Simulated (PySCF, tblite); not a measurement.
# C₂H₉GePS₂: geometry, infrared bands and NMR shifts

What infrared bands and NMR shifts should C₂H₉GePS₂ (`[PH2][GeH2][S]CCS`) show?

Programs: tblite 0.8.0 and PySCF 2.14.0, with density-fitted response routines of our own. Each step states its level of theory. These are calculated values for one molecule in the gas phase, unless marked as measured. Atoms are numbered from 0 throughout.

### 1 The molecule as given

15 atoms, charge 0, multiplicity 1; geometry from: force field or distance geometry start.

Bonds of the start (Å): P0–Ge1 2.29, Ge1–S2 2.20, S2–C3 1.79, C3–C4 1.53, C4–S5 1.80, P0–H6 1.45, P0–H7 1.46, Ge1–H8 1.56, Ge1–H9 1.54, C3–H10 1.12, C3–H11 1.11, C4–H12 1.12, C4–H13 1.12, S5–H14 1.41.

### 2 Optimising the geometry with GFN2-xTB

Job settings and geometry (Å):

```
{"job": {"kind": "relax", "xc": "GFN2-xTB", "basis": "xTB"}, "charge": 0, "multiplicity": 1}
P      3.231900    -0.156300     0.135300
Ge     1.478200     1.191300    -0.464000
S     -0.129000     0.094300    -1.480900
C     -0.946500    -1.140500    -0.478700
C     -2.311300    -0.687300     0.035200
S     -2.115500     0.885900     0.890400
H      3.334000    -1.282500    -0.769400
H      4.470500     0.616000     0.047200
H      0.956000     1.994900     0.768800
H      2.019300     2.241900    -1.444800
H     -1.136400    -2.026300    -1.143800
H     -0.330300    -1.540300     0.353500
H     -2.718200    -1.466800     0.727100
H     -3.027400    -0.580800    -0.821700
H     -2.779800     1.864500     0.118200
```

The run is started by

```sh
OMP_NUM_THREADS=1 python probes_run.py task.json out
```

One launch serves the whole session: the jobs run in the order shown.

Log:

```text
step      E/eV     max force
  0    -538.42392    1.943
  1    -538.68046    1.651
  2    -538.95176    1.217
  3    -539.09102    1.158
  4    -539.26039    1.013
  5    -539.30346    0.568
  6    -539.33430    0.322
  7    -539.34740    0.349
  8    -539.36624    0.329
  9    -539.37799    0.290
 10    -539.39179    0.285
 11    -539.40243    0.268
 12    -539.41261    0.314
 13    -539.42179    0.262
 14    -539.42908    0.205
 15    -539.43468    0.172
 16    -539.43900    0.153
 17    -539.44304    0.205
 18    -539.44912    0.211
 19    -539.45801    0.269
 20    -539.46726    0.254
 21    -539.47399    0.167
 22    -539.47914    0.196
 23    -539.48405    0.176
 24    -539.48972    0.203
 25    -539.49624    0.231
 26    -539.50326    0.218
 27    -539.51023    0.241
 28    -539.51669    0.218
 29    -539.52220    0.174
 30    -539.52701    0.181
 31    -539.53168    0.165
 32    -539.53621    0.210
 33    -539.54054    0.193
 34    -539.54355    0.258
 35    -539.54701    0.173
 36    -539.54940    0.115
 37    -539.55201    0.086
 38    -539.55290    0.087
 39    -539.55477    0.099
 40    -539.55586    0.088
 41    -539.55700    0.078
 42    -539.55792    0.074
 43    -539.55897    0.101
 44    -539.56005    0.121
 45    -539.56102    0.099
 46    -539.56171    0.063
 47    -539.56221    0.056
 48    -539.56268    0.075
 49    -539.56316    0.075
 50    -539.56359    0.047
 51    -539.56394    0.051
 52    -539.56432    0.049
 53    -539.56486    0.083
 54    -539.56554    0.094
 55    -539.56622    0.070
 56    -539.56676    0.062
 57    -539.56721    0.057
 58    -539.56769    0.064
 59    -539.56819    0.062
 60    -539.56858    0.038
 61    -539.56881    0.038
 62    -539.56897    0.034
 63    -539.56916    0.045
 64    -539.56947    0.066
 65    -539.56992    0.073
 66    -539.57040    0.057
 67    -539.57078    0.057
 68    -539.57106    0.051
 69    -539.57137    0.055
 70    -539.57181    0.070
 71    -539.57237    0.064
 72    -539.57282    0.053
 73    -539.57309    0.039
 74    -539.57328    0.035
 75    -539.57352    0.045
 76    -539.57400    0.069
 77    -539.57471    0.091
 78    -539.57552    0.086
 79    -539.57621    0.067
 80    -539.57676    0.059
 81    -539.57731    0.074
 82    -539.57789    0.095
 83    -539.57836    0.062
 84    -539.57891    0.066
 85    -539.57954    0.065
 86    -539.58014    0.088
 87    -539.58083    0.071
 88    -539.58131    0.064
 89    -539.58157    0.050
 90    -539.58181    0.050
 91    -539.58205    0.051
 92    -539.58228    0.031
 93    -539.58245    0.027
 94    -539.58260    0.029
 95    -539.58278    0.038
 96    -539.58298    0.035
 97    -539.58321    0.049
 98    -539.58352    0.060
 99    -539.58396    0.055
100    -539.58474    0.062
101    -539.58532    0.075
102    -539.58628    0.099
103    -539.58715    0.087
104    -539.58853    0.080
105    -539.58934    0.106
106    -539.59063    0.105
107    -539.59155    0.102
108    -539.59220    0.085
109    -539.59273    0.057
110    -539.59334    0.061
111    -539.59431    0.056
112    -539.59511    0.059
113    -539.59604    0.067
114    -539.59702    0.079
115    -539.59760    0.122
116    -539.59931    0.112
117    -539.60091    0.098
118    -539.60304    0.102
119    -539.60412    0.096
120    -539.60556    0.096
121    -539.60712    0.224
122    -539.60948    0.114
123    -539.61084    0.074
124    -539.61187    0.104
125    -539.61287    0.110
126    -539.61414    0.079
127    -539.61501    0.053
128    -539.61574    0.058
129    -539.61625    0.058
130    -539.61659    0.050
131    -539.61685    0.047
132    -539.61709    0.036
133    -539.61723    0.034
134    -539.61730    0.031
135    -539.61739    0.028
136    -539.61747    0.026
137    -539.61756    0.023
138    -539.61762    0.015
139    -539.61766    0.015
140    -539.61769    0.010
141    -539.61772    0.012
142    -539.61773    0.010
```

Along the way: (not every step is listed)

| step | energy from step 0 (eV) | largest force (eV/Å) |
| --- | --- | --- |
| 0 | 0.0000 | 1.9435 |
| 1 | -0.2565 | 1.6509 |
| 2 | -0.5278 | 1.2172 |
| 3 | -0.6671 | 1.1581 |
| 4 | -0.8365 | 1.0129 |
| 5 | -0.8795 | 0.5682 |
| 6 | -0.9104 | 0.3220 |
| 7 | -0.9235 | 0.3493 |
| 8 | -0.9423 | 0.3290 |
| 20 | -1.0433 | 0.2540 |
| 32 | -1.1123 | 0.2102 |
| 44 | -1.1361 | 0.1205 |
| 56 | -1.1428 | 0.0623 |
| 68 | -1.1471 | 0.0505 |
| 80 | -1.1528 | 0.0587 |
| 92 | -1.1584 | 0.0307 |
| 104 | -1.1646 | 0.0804 |
| 116 | -1.1754 | 0.1122 |
| 128 | -1.1918 | 0.0576 |
| 137 | -1.1936 | 0.0225 |
| 138 | -1.1937 | 0.0153 |
| 139 | -1.1937 | 0.0148 |
| 140 | -1.1938 | 0.0104 |
| 141 | -1.1938 | 0.0116 |
| 142 | -1.1938 | 0.0102 |

Distances of close pairs at the start and the end, largest changes first:

| bond | before (Å) | after (Å) | change (Å) |
| --- | --- | --- | --- |
| S5–H14 | 1.413 | 1.331 | -0.081 |
| P0–H7 | 1.462 | 1.385 | -0.077 |
| P0–H6 | 1.448 | 1.389 | -0.059 |
| S2–C3 | 1.788 | 1.830 | +0.042 |
| Ge1–S2 | 2.196 | 2.231 | +0.036 |
| Ge1–H8 | 1.561 | 1.526 | -0.035 |
| C3–H10 | 1.124 | 1.090 | -0.034 |
| C4–H13 | 1.122 | 1.089 | -0.033 |

The final coordinates are the input of the step that follows.

### 3 Infrared spectrum with GFN2-xTB

Job settings and geometry (Å):

```
{"job": {"kind": "ir", "xc": "GFN2-xTB", "basis": "xTB"}, "charge": 0, "multiplicity": 1}
P      2.230244    -0.404864     0.549942
Ge     1.247049     1.130657    -0.883291
S     -0.473697     0.248468    -1.996850
C     -0.951543    -1.125841    -0.886916
C     -1.930052    -0.721616     0.196739
S     -1.237489     0.481918     1.386333
H      3.339146    -0.537150    -0.276119
H      2.822239     0.613499     1.279182
H      0.799673     2.405159    -0.173004
H      2.161974     1.651607    -1.986276
H     -1.415591    -1.869739    -1.535048
H     -0.046040    -1.548442    -0.447337
H     -2.188874    -1.596273     0.795293
H     -2.835041    -0.290008    -0.227207
H     -1.526413     1.570617     0.676993
```

Log:

```text
mode    cm-1     km/mol
  1     -74.2     15.51
  2      51.2      1.45
  3      69.8      6.44
  4      77.8     10.89
  5     117.4      2.43
  6     187.4      1.70
  7     243.5      0.83
  8     285.3     46.91
  9     341.7      6.82
 10     374.9     38.11
 11     384.8     28.25
 12     391.3     17.85
 13     559.6     10.83
 14     624.0    372.48
 15     647.5     31.77
 16     693.5      0.73
 17     706.2     62.25
 18     722.0      4.49
 19     762.4      4.12
 20     851.9    245.86
 21     878.7     29.40
 22     955.8      9.48
 23    1040.0      0.65
 24    1104.5      1.84
 25    1112.8     15.32
 26    1164.6      1.13
 27    1253.4     15.80
 28    1259.5      8.84
 29    1418.9      4.49
 30    1427.9      2.73
 31    1775.4    233.74
 32    1843.6    540.90
 33    2277.3     75.90
 34    2346.0    112.58
 35    2423.9     94.36
 36    2951.2      9.99
 37    2984.5      5.48
 38    2987.5      9.71
 39    3006.2      5.81
```

Which atoms move in the most intense modes:

| cm⁻¹ | km/mol | atoms |
| --- | --- | --- |
| 624 | 372.5 | H9 44 %, H8 35 % |
| 706 | 62.2 | H7 79 % |
| 852 | 245.9 | H8 48 %, H9 43 % |
| 1775 | 233.7 | H8 64 %, H9 35 % |
| 1844 | 540.9 | H9 64 %, H8 35 % |
| 2277 | 75.9 | H6 72 %, H7 25 % |
| 2346 | 112.6 | H7 72 %, H6 25 % |
| 2424 | 94.4 | H14 97 % |

### 4 NMR shieldings: PBE0/pcSseg-1

Settings changed since step 3:

```diff
@@ -1,2 +1,2 @@
-{"job": {"kind": "ir", "xc": "GFN2-xTB", "basis": "xTB"}, "charge": 0, "multiplicity": 1}
+{"job": {"kind": "nmr", "xc": "PBE0", "basis": "pcSseg-1"}, "charge": 0, "multiplicity": 1}
 P      2.230244    -0.404864     0.549942
```

Level: GIAO PBE0/pcSseg-1 NMR shielding, non-relativistic, gas phase.

Log:

```text
coarse grid: 59072 points
cycle   1  E = -3295.2750590018  dE = -2.683e-01  |g| = 8.811e-01  |ddm| = 3.632e+00
cycle   2  E = -3295.2512992441  dE =  2.376e-02  |g| = 9.121e-01  |ddm| = 1.109e+00
cycle   3  E = -3295.3342102668  dE = -8.291e-02  |g| = 1.037e-01  |ddm| = 7.206e-01
cycle   4  E = -3295.3361193190  dE = -1.909e-03  |g| = 3.228e-02  |ddm| = 1.633e-01
cycle   5  E = -3295.3364557839  dE = -3.365e-04  |g| = 5.885e-03  |ddm| = 5.267e-02
cycle   6  E = -3295.3364630343  dE = -7.250e-06  |g| = 2.302e-03  |ddm| = 7.011e-03
final grid: 119224 points
cycle   7  E = -3295.3364518115  dE =  1.434e-06  |g| = 3.321e-03  |ddm| = 5.641e-03
cycle   8  E = -3295.3364482873  dE =  3.524e-06  |g| = 4.952e-03  |ddm| = 8.221e-03
cycle   9  E = -3295.3364547433  dE = -6.456e-06  |g| = 1.832e-04  |ddm| = 4.951e-03
cycle  10  E = -3295.3364547540  dE = -1.079e-08  |g| = 4.373e-05  |ddm| = 3.262e-04
cycle  11  E = -3295.3364547544  dE = -3.120e-10  |g| = 5.488e-06  |ddm| = 4.303e-05
converged SCF energy = -3295.3364547544

GIAO shielding tensors (ppm)
atom      isotropic    diamagn.    paramagn.     s11        s22        s33       span
  0 P      627.072     965.728    -338.656    560.591    643.015    677.610    117.019
  1 Ge    1392.820    2757.276   -1364.457   1223.377   1372.438   1582.643    359.266
  2 S      659.710    1057.450    -397.740    547.650    596.177    835.303    287.653
  3 C      148.836     249.806    -100.970    127.047    156.105    163.356     36.309
  4 C      148.209     249.253    -101.043    120.514    153.122    170.992     50.478
  5 S      604.424    1056.695    -452.270    494.842    565.246    753.184    258.342
  6 H       30.345      28.313       2.033     23.634     26.703     40.699     17.064
  7 H       30.414      28.333       2.081     24.618     27.173     39.451     14.833
  8 H       26.105      30.142      -4.037     19.290     22.042     36.984     17.694
  9 H       26.185      29.073      -2.888     18.767     20.897     38.892     20.125
 10 H       28.732      29.607      -0.875     21.603     27.479     37.112     15.509
 11 H       28.433      30.194      -1.761     23.477     28.420     33.401      9.925
 12 H       28.756      29.288      -0.533     21.798     27.420     37.048     15.250
 13 H       29.023      29.668      -0.645     22.730     27.595     36.744     14.014
 14 H       29.729      31.255      -1.526     24.230     27.480     37.477     13.247
```

It took 48 s on 1 thread of Intel Xeon Platinum 8259CL at 2.50GHz, shared host; peak memory 1 GiB.

The references, computed at this level on geometries of the same kind, shield at (ppm): 1H TMS 31.72, 13C TMS 186.9, 31P H3PO4 318.4, 33S CS2 504, 73Ge GeMe4 1331. Their shielding less the atom's gives the shift. The references are single molecules in the gas phase, so shifts against H2O, NH3, PH3, H3PO4 or CFCl3 are not on the usual liquid scales and can be off by tens of ppm. Atoms listed in one row are averaged.

| atoms | environment | σ (ppm) | δ (ppm) |
| --- | --- | --- | --- |
| C4 | sp3 CH2 bonded to S | 148.2 | 38.7 |
| C3 | sp3 CH2 bonded to S | 148.8 | 38.1 |
| H8, H9 | hydrogen on a germanium bonded to P, S | 26.15 | 5.57 |
| H10, H11 | hydrogen on an sp3 CH2 bonded to S | 28.58 | 3.13 |
| H12, H13 | hydrogen on an sp3 CH2 bonded to S | 28.89 | 2.83 |
| H14 | hydrogen on a thiol sulfur | 29.73 | 1.99 |
| H6, H7 | hydrogen on a phosphorus bonded to Ge | 30.38 | 1.34 |
| P0 | phosphorus bonded to Ge, 2 H | 627.1 | -308.7 |
| Ge1 | germanium bonded to P, S, 2 H | 1393 | -62 |
| S5 | thiol sulfur | 604 | -101 |
| S2 | sulfur bonded to C, Ge | 660 | -156 |

Charges from the same density, by scheme (e):

| atoms | Mulliken | IAO | Hirshfeld | ESP fit |
| --- | --- | --- | --- | --- |
| P0 | -0.07 | -0.06 | 0.01 | -0.19 |
| Ge1 | 0.01 | 0.40 | 0.24 | 0.30 |
| S2 | -0.20 | -0.18 | -0.11 | -0.35 |
| C3 | -0.32 | -0.33 | -0.08 | 0.33 |
| C4 | -0.31 | -0.33 | -0.07 | -0.28 |
| S5 | -0.12 | -0.06 | -0.03 | -0.27 |

Mayer bond orders: P0–Ge1 1.02, Ge1–S2 0.98, S2–C3 1.00, C3–C4 0.99, C4–S5 1.03.

### 5 Outcome

| quantity | value |
| --- | --- |
| strongest single infrared mode (GFN2-xTB) | 1844 cm⁻¹, 541 km/mol |
| zero-point energy (GFN2-xTB) | 60.5 kcal/mol |
| 13C shifts against TMS (PBE0/pcSseg-1) | 38.7, 38.1 ppm |
| 1H shifts against TMS (PBE0/pcSseg-1, means over atoms taken as alike) | 5.57, 3.13, 2.83, 1.99, 1.34 ppm |
| 31P shifts against H3PO4 (PBE0/pcSseg-1) | -308.7 ppm |
| 73Ge shifts against GeMe4 (PBE0/pcSseg-1) | -62 ppm |
| 33S shifts against CS2 (PBE0/pcSseg-1) | -101, -156 ppm |

**Reading.** The optimisation took 142 steps and gained 1.194 eV; among the close pairs (by a distance rule), S5–H14 changed most, from 1.413 to 1.331 Å. The lowest mode is imaginary (74i cm⁻¹), so the xTB geometry is not a minimum. The strongest single mode, at 1844 cm⁻¹, moves mainly H9 and H8. GFN2-xTB is a fitted tight-binding method: band positions and strengths are rough. Its intensities can rank the bands wrongly. At PBE0/pcSseg-1: Shielding is most anisotropic at Ge1 (span 359 ppm, paramagnetic term -1364 ppm). Spin-orbit coupling is left out, which matters for shieldings and couplings at and beside the heavy atoms.
